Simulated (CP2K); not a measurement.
# C2H5BN (SMILES B[N]C=C) at GFN1-xTB

What is the vertical electron affinity of C2H5BN at GFN1-xTB? 

The results are computed with CP2K 2026.2.

6 further runs of the same task are left out: 3 that didn't finish, 3 set aside as unsound or not needed.

### Step 1. The system as given

C2H5BN: 9 atoms, total charge 0, spin state doublet. SMILES: `B[N]C=C`. The coordinates come from a PBE0-D4/def2-TZVP relaxation.

Bond lengths: B1–N2 1.342 Å, N2–C3 1.284 Å, C3–C4 1.392 Å, B1–H5 1.202 Å, B1–H6 1.202 Å, C3–H7 1.093 Å, C4–H8 1.082 Å, C4–H9 1.083 Å. Angles: B1–N2–C3 179.9°, N2–C3–C4 123.6°, N2–B1–H5 119.4°, N2–B1–H6 119.4°, N2–C3–H7 118.2°, C4–C3–H7 118.1°, C3–C4–H8 120.6°, C3–C4–H9 120.2°, H5–B1–H6 121.3°, H8–C4–H9 119.2°.

### Step 2. A single-point energy at GFN1-xTB

mol.inp reads:

```
&GLOBAL
  PROJECT_NAME mol
  RUN_TYPE ENERGY
  PRINT_LEVEL MEDIUM
&END GLOBAL
&FORCE_EVAL
  METHOD QS
  &DFT
    MULTIPLICITY 2
    UKS T
    &QS
      METHOD XTB
      EPS_DEFAULT 1.0E-10
      &XTB
        GFN_TYPE 1
        CHECK_ATOMIC_CHARGES F
      &END XTB
    &END QS
    &POISSON
      PERIODIC NONE
      POISSON_SOLVER ANALYTIC
    &END POISSON
    &SCF
      SCF_GUESS ATOMIC
      EPS_SCF 1.0E-07
      MAX_SCF 150
      &DIAGONALIZATION
        ALGORITHM STANDARD
      &END DIAGONALIZATION
      &MIXING
        METHOD BROYDEN_MIXING
        ALPHA 0.4
        NBUFFER 8
      &END MIXING
    &END SCF
    &PRINT
      &MOMENTS
        PERIODIC F
        REFERENCE COM
        MAX_MOMENT 1
      &END MOMENTS
      &MO ON
        ENERGIES T
        OCCUPATION_NUMBERS T
        NDIGITS 6
        &EACH
          QS_SCF 0
        &END EACH
        ADD_LAST NUMERIC
      &END MO
      &HIRSHFELD OFF
      &END HIRSHFELD
    &END PRINT
  &END DFT
  &SUBSYS
    &CELL
      ABC 15.2 16.6 14
      PERIODIC NONE
    &END CELL
    &COORD
      UNIT bohr
      B     -1.6338572     3.1649133    -0.2086258
      N     -0.9191628     0.7326468    -0.2006889
      C     -0.2384834    -1.5956847    -0.1929410
      C      2.1939720    -2.4010860     0.4011889
      H     -2.4583447     4.0893673     1.6947064
      H     -1.4341132     4.3783065    -2.1178161
      H     -1.6467073    -3.0269633    -0.6795455
      H      2.6656477    -4.3904007     0.3787011
      H      3.6384787    -1.0384045     0.8925176
    &END COORD
    &TOPOLOGY
      &CENTER_COORDINATES
      &END CENTER_COORDINATES
    &END TOPOLOGY
  &END SUBSYS
&END FORCE_EVAL
```

Launch:

```console
$ OMP_NUM_THREADS=1 cp2k.psmp -i mol.inp -o mol.out
```

Output (excerpt; [...] marks lines left out):

```text
CP2K| version string:                                       CP2K version 2026.2
[...]
 GLOBAL| Method name                                                        CP2K
[...]
 GLOBAL| Run type                                                         ENERGY
[...]
                             - Atoms:                                          9
[...]
                             - Spherical basis functions:                     26
[...]
 Number of electrons:                                                         11
[...]
     1 NoMix/Diag. 0.40E+00    0.0     0.74209428       -11.3580315580 -1.14E+01
[...]
    37 Broy./Diag. 0.40E+00    0.0     0.00000007       -11.4199787710  1.45E-06
  *** SCF run converged in    37 steps ***
[...]
 TB_DIPOLE| Moment [Debye]          0.29775102      -0.79745753       0.02036976
 TB_DIPOLE| Derivative [a.u.]       0.00000000       0.00000000       0.00000000
[...]
 ENERGY| Total FORCE_EVAL ( QS ) energy [hartree]            -11.419978770991415
[...]
```

It took 1.8 s on 1 thread of Intel Xeon at 2.70GHz, shared host; peak memory 0.2 GiB.

### Step 3. The singlet anion, same level

molecule.inp reads:

```
&GLOBAL
 PROJECT_NAME molecule
 RUN_TYPE ENERGY
 PRINT_LEVEL MEDIUM
&END GLOBAL

&FORCE_EVAL
 METHOD Quickstep
 &DFT
  CHARGE -1
  &QS
   METHOD XTB
   EPS_DEFAULT 1.0E-10
   &XTB
    GFN_TYPE 1
    CHECK_ATOMIC_CHARGES F
   &END XTB
  &END QS
  &POISSON
   PERIODIC NONE
   POISSON_SOLVER ANALYTIC
  &END POISSON
  &SCF
   SCF_GUESS ATOMIC
   EPS_SCF 1.0E-07
   MAX_SCF 150
   &DIAGONALIZATION
    ALGORITHM STANDARD
   &END DIAGONALIZATION
   &MIXING
    METHOD BROYDEN_MIXING
    ALPHA 0.4
    NBUFFER 8
   &END MIXING
  &END SCF
  # extra output
  &PRINT
   &MOMENTS
    PERIODIC F
    REFERENCE COM
    MAX_MOMENT 1
   &END MOMENTS
   &MO ON
    ENERGIES T
    OCCUPATION_NUMBERS T
    NDIGITS 6
    &EACH
     QS_SCF 0
    &END EACH
    ADD_LAST NUMERIC
   &END MO
   &HIRSHFELD OFF
   &END HIRSHFELD
  &END PRINT
 &END DFT
 &SUBSYS
  # box in angstrom
  &CELL
   ABC 15.2 16.6 14
   PERIODIC NONE
  &END CELL
  &COORD
   UNIT bohr
   B     -1.6338572     3.1649133    -0.2086258
   N     -0.9191628     0.7326468    -0.2006889
   C     -0.2384834    -1.5956847    -0.1929410
   C      2.1939720    -2.4010860     0.4011889
   H     -2.4583447     4.0893673     1.6947064
   H     -1.4341132     4.3783065    -2.1178161
   H     -1.6467073    -3.0269633    -0.6795455
   H      2.6656477    -4.3904007     0.3787011
   H      3.6384787    -1.0384045     0.8925176
  &END COORD
  &TOPOLOGY
   &CENTER_COORDINATES
   &END CENTER_COORDINATES
  &END TOPOLOGY
 &END SUBSYS
&END FORCE_EVAL
```

Launch:

```console
$ OMP_NUM_THREADS=1 cp2k.psmp -i molecule.inp -o molecule.out
```

Output (excerpt; [...] marks lines left out):

```text
CP2K| version string:                                       CP2K version 2026.2
[...]
 GLOBAL| Method name                                                        CP2K
[...]
 GLOBAL| Run type                                                         ENERGY
[...]
                             - Atoms:                                          9
[...]
                             - Spherical basis functions:                     26
[...]
 Number of electrons:                                                         22
[...]
     1 NoMix/Diag. 0.40E+00    0.0     0.95977548       -11.5917761766 -1.16E+01
[...]
    36 Broy./Diag. 0.40E+00    0.0     0.00000006       -11.6705885855 -3.99E-08
  *** SCF run converged in    36 steps ***
[...]
 TB_DIPOLE| Moment [Debye]         -0.33581448      -1.30608419      -0.18927379
 TB_DIPOLE| Derivative [a.u.]       0.00000000       0.00000000       0.00000000
[...]
 ENERGY| Total FORCE_EVAL ( QS ) energy [hartree]            -11.670588585488554
[...]
```

Run time: 1.4 s. Hardware: 1 thread of Intel Xeon at 2.70GHz, shared host; peak memory 0.2 GiB.

### Step 4. Results

Level: GFN1-xTB.

| quantity | value |
| --- | --- |
| doublet C2H5BN: total energy | -11.41998 Eh |
| doublet C2H5BN: dipole moment (from atomic charges alone) | 0.85 D |
| doublet C2H5BN: HOMO energy (highest over α and β) | -10.20 eV |
| doublet C2H5BN: dispersion energy | -5.87 kJ/mol |
| singlet anion: total energy | -11.67059 Eh |
| singlet anion: HOMO energy | -3.42 eV |
| singlet anion: dispersion energy | -5.87 kJ/mol |
| vertical electron affinity (to the singlet anion) | 6.819 eV |

What this shows: At fixed nuclei the extra electron is bound by 6.82 eV (658 kJ/mol). A minimal valence basis can't be trusted even for the sign of an electron affinity. xTB total energies overstate such differences by several eV unless an empirical shift is taken off; none is applied here. The dipole (doublet C2H5BN) comes from point charges on the atoms alone, without atomic dipoles, so it is partial.
